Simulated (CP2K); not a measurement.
# AM1 run of GeSiH6 (SMILES [SiH3][GeH3])

What is the energy change on altering one bond length of GeSiH6 at AM1? 

Program for the calculation: CP2K 2026.2.

3 further runs of the same task are left out: 3 set aside as unsound or not needed.

## 1. The molecule

The species is GeSiH6 (8 atoms), meant as a singlet with charge 0. As SMILES, `[SiH3][GeH3]`. Geometry: relaxed at PBE0-D4/def2-TZVP.

Bond lengths: Si1–Ge2 2.378 Å, Si1–H3 1.487 Å, Si1–H4 1.487 Å, Si1–H5 1.487 Å, Ge2–H6 1.538 Å, Ge2–H7 1.538 Å, Ge2–H8 1.538 Å. Some angles: Si1–Ge2–H6 110.6°, Si1–Ge2–H7 110.6°, Si1–Ge2–H8 110.6°, Ge2–Si1–H3 110.1°, Ge2–Si1–H4 110.1°, Ge2–Si1–H5 110.1°, H6–Ge2–H7 108.3°, H6–Ge2–H8 108.3°, H7–Ge2–H8 108.3°, H3–Si1–H4 108.8°.

## 2. A single-point energy at AM1

qs.inp reads:

```
&GLOBAL
 PROJECT qs
 RUN_TYPE ENERGY
 PRINT_LEVEL MEDIUM
&END GLOBAL
&FORCE_EVAL
 METHOD Quickstep
 &DFT
  &QS
   METHOD AM1
   EPS_DEFAULT 1.0E-10
   &SE
    &COULOMB
     CUTOFF [angstrom] 50
     RC_RANGE [angstrom] 0
    &END COULOMB
    &EXCHANGE
     CUTOFF [angstrom] 50
     RC_RANGE [angstrom] 0
    &END EXCHANGE
   &END SE
  &END QS
  &POISSON
   PERIODIC NONE
   POISSON_SOLVER ANALYTIC
  &END POISSON
  &SCF
   SCF_GUESS ATOMIC
   EPS_SCF 1.0E-06
   MAX_SCF 30
   &OT
    MINIMIZER DIIS
    PRECONDITIONER FULL_ALL
   &END OT
   &OUTER_SCF
    EPS_SCF 1.0E-06
    MAX_SCF 10
   &END OUTER_SCF
  &END SCF
  &PRINT
   &MOMENTS
    PERIODIC F
    REFERENCE COM
    MAX_MOMENT 1
   &END MOMENTS
   &MO_CUBES
    NLUMO 5
    NHOMO -1
    WRITE_CUBE F
   &END MO_CUBES
   &HIRSHFELD OFF
   &END HIRSHFELD
  &END PRINT
 &END DFT
 &SUBSYS
  &CELL
   ABC 15.8 15.1 16
   PERIODIC NONE
  &END CELL
  &COORD
   Si    -0.516700     0.386500    -1.010200
   Ge     0.529700    -0.393800     0.977400
   H     -1.894900     0.857200    -0.710900
   H     -0.590800    -0.708400    -2.013300
   H      0.260800     1.514500    -1.587400
   H      0.619100     0.733600     2.019400
   H      1.954300    -0.890500     0.679100
   H     -0.269300    -1.556200     1.590100
  &END COORD
  &TOPOLOGY
   &CENTER_COORDINATES
   &END CENTER_COORDINATES
  &END TOPOLOGY
 &END SUBSYS
&END FORCE_EVAL
```

Command:

```
$ OMP_NUM_THREADS=1 cp2k.psmp -i qs.inp > qs.out 2>&1
```

Standard output:

```text
CP2K| version string:                                       CP2K version 2026.2
[...]
 GLOBAL| Method name                                                        CP2K
[...]
 GLOBAL| Run type                                                         ENERGY
[...]
                             - Atoms:                                          8
[...]
                             - Spherical basis functions:                     14
[...]
 Number of electrons:                                                         14
[...]
     1 OT DIIS     0.15E+00    0.0     0.22621842        -7.3048454979 -7.30E+00
[...]
     9 OT DIIS     0.15E+00    0.0     0.00000045        -9.0827901406 -1.15E-10
  *** SCF run converged in     9 steps ***
  Core-core repulsion energy [eV]:                            431.41361269697984
  Core Hamiltonian energy [eV]:                              -344.18179503278202
  Two-electron integral energy [eV]:                         -668.77421333568782
  Electronic energy [eV]:                                    -678.56890170062593
  Total energy [eV]:                                         -247.15528900364612
  Atomic reference energy [eV]:                               248.22624518847218
  Heat of formation [kcal/mol]:                                24.69683828277514
[...]
 SE_DIPOLE| Moment [Debye]          0.31993994      -0.23933571       0.60969860
 SE_DIPOLE| Derivative [a.u.]       0.00000000       0.00000000       0.00000000
 *** WARNING in qs_scf_post_se.F:140 :: Printing of MO cube files not ***
 *** implemented for Semi-Empirical method.                           ***
 ENERGY| Total FORCE_EVAL ( QS ) energy [hartree]             -9.082790140571872
[...]
```

It took 0.54 s on 1 thread of Arm Neoverse V1, shared host.

## 3. The distorted shape at the same level

qs.inp reads:

```
&GLOBAL
    PROJECT_NAME qs
    RUN_TYPE ENERGY
    PRINT_LEVEL MEDIUM
&END GLOBAL

&FORCE_EVAL
    METHOD QS
    &DFT
        &QS
            METHOD AM1
            EPS_DEFAULT 1.0E-10
            &SE
                &COULOMB
                    CUTOFF [angstrom] 50
                    RC_RANGE [angstrom] 0
                &END COULOMB
                &EXCHANGE
                    CUTOFF [angstrom] 50
                    RC_RANGE [angstrom] 0
                &END EXCHANGE
            &END SE
        &END QS
        &POISSON
            PERIODIC NONE
            POISSON_SOLVER ANALYTIC
        &END POISSON
        &SCF
            SCF_GUESS ATOMIC
            EPS_SCF 1.0E-06
            MAX_SCF 30
            &OT
                MINIMIZER DIIS
                PRECONDITIONER FULL_ALL
            &END OT
            &OUTER_SCF
                EPS_SCF 1.0E-06
                MAX_SCF 10
            &END OUTER_SCF
        &END SCF
        &PRINT
            &MOMENTS
                PERIODIC F
                REFERENCE COM
                MAX_MOMENT 1
            &END MOMENTS
            &MO_CUBES
                NLUMO 5
                NHOMO -1
                WRITE_CUBE F
            &END MO_CUBES
            &HIRSHFELD OFF
            &END HIRSHFELD
        &END PRINT
    &END DFT
    &SUBSYS
        &CELL
            ABC 15.8 15.6 16
            PERIODIC NONE
        &END CELL
        &COORD
            Si    -0.905431    -0.177473    -0.721614
            Ge     0.140969    -0.957773     1.265986
            H     -2.283631     0.293227    -0.422314
            H     -0.979531    -1.272373    -1.724714
            H      0.260800     1.514500    -1.587400
            H      0.230369     0.169627     2.307986
            H      1.565569    -1.454473     0.967686
            H     -0.658031    -2.120173     1.878686
        &END COORD
        &TOPOLOGY
            &CENTER_COORDINATES
            &END CENTER_COORDINATES
        &END TOPOLOGY
    &END SUBSYS
&END FORCE_EVAL
```

Command:

```
$ OMP_NUM_THREADS=1 cp2k.psmp -i qs.inp > qs.out 2>&1
```

Standard output:

```text
CP2K| version string:                                       CP2K version 2026.2
[...]
 GLOBAL| Method name                                                        CP2K
[...]
 GLOBAL| Run type                                                         ENERGY
[...]
                             - Atoms:                                          8
[...]
                             - Spherical basis functions:                     14
[...]
 Number of electrons:                                                         14
[...]
     1 OT DIIS     0.15E+00    0.0     0.21853905        -7.3246554112 -7.32E+00
[...]
    12 OT DIIS     0.15E+00    0.0     0.00000032        -8.9973487513 -4.18E-11
  *** SCF run converged in    12 steps ***
  Core-core repulsion energy [eV]:                            417.78283846880663
  Core Hamiltonian energy [eV]:                              -344.10041684448021
  Two-electron integral energy [eV]:                         -637.02546437261356
  Electronic energy [eV]:                                    -662.61314903078687
  Total energy [eV]:                                         -244.83031056198033
  Atomic reference energy [eV]:                               248.22624518847218
  Heat of formation [kcal/mol]:                                78.31211909287208
[...]
 SE_DIPOLE| Moment [Debye]          0.11084765      -0.45781681       0.66266384
 SE_DIPOLE| Derivative [a.u.]       0.00000000       0.00000000       0.00000000
 *** WARNING in qs_scf_post_se.F:140 :: Printing of MO cube files not ***
 *** implemented for Semi-Empirical method.                           ***
 ENERGY| Total FORCE_EVAL ( QS ) energy [hartree]             -8.997348751265035
[...]
```

It took 0.58 s on 1 thread of Arm Neoverse V1, shared host.

## 4. Summary of results

Level: AM1.

| quantity | value |
| --- | --- |
| first shape: total energy | -9.08279 Eh |
| first shape: dipole moment | 0.73 D |
| first shape: heat of formation | 24.7 kcal/mol |
| distorted shape: total energy | -8.99735 Eh |
| distorted shape: dipole moment | 0.81 D |
| distorted shape: heat of formation | 78.3 kcal/mol |
| energy change with the Si1–H5 bond stretched from 1.487 to 2.230 Å | 2.325 eV |

In words: One bond (distorted shape) is far stretched, which a spin-restricted single reference describes badly. With the Si1–H5 bond stretched from 1.487 to 2.230 Å the energy rises by 2.32 eV (224 kJ/mol). The first shape isn't relaxed at this level, so the change isn't measured from a minimum. A restricted reference can't describe the breaking bond well at this length.
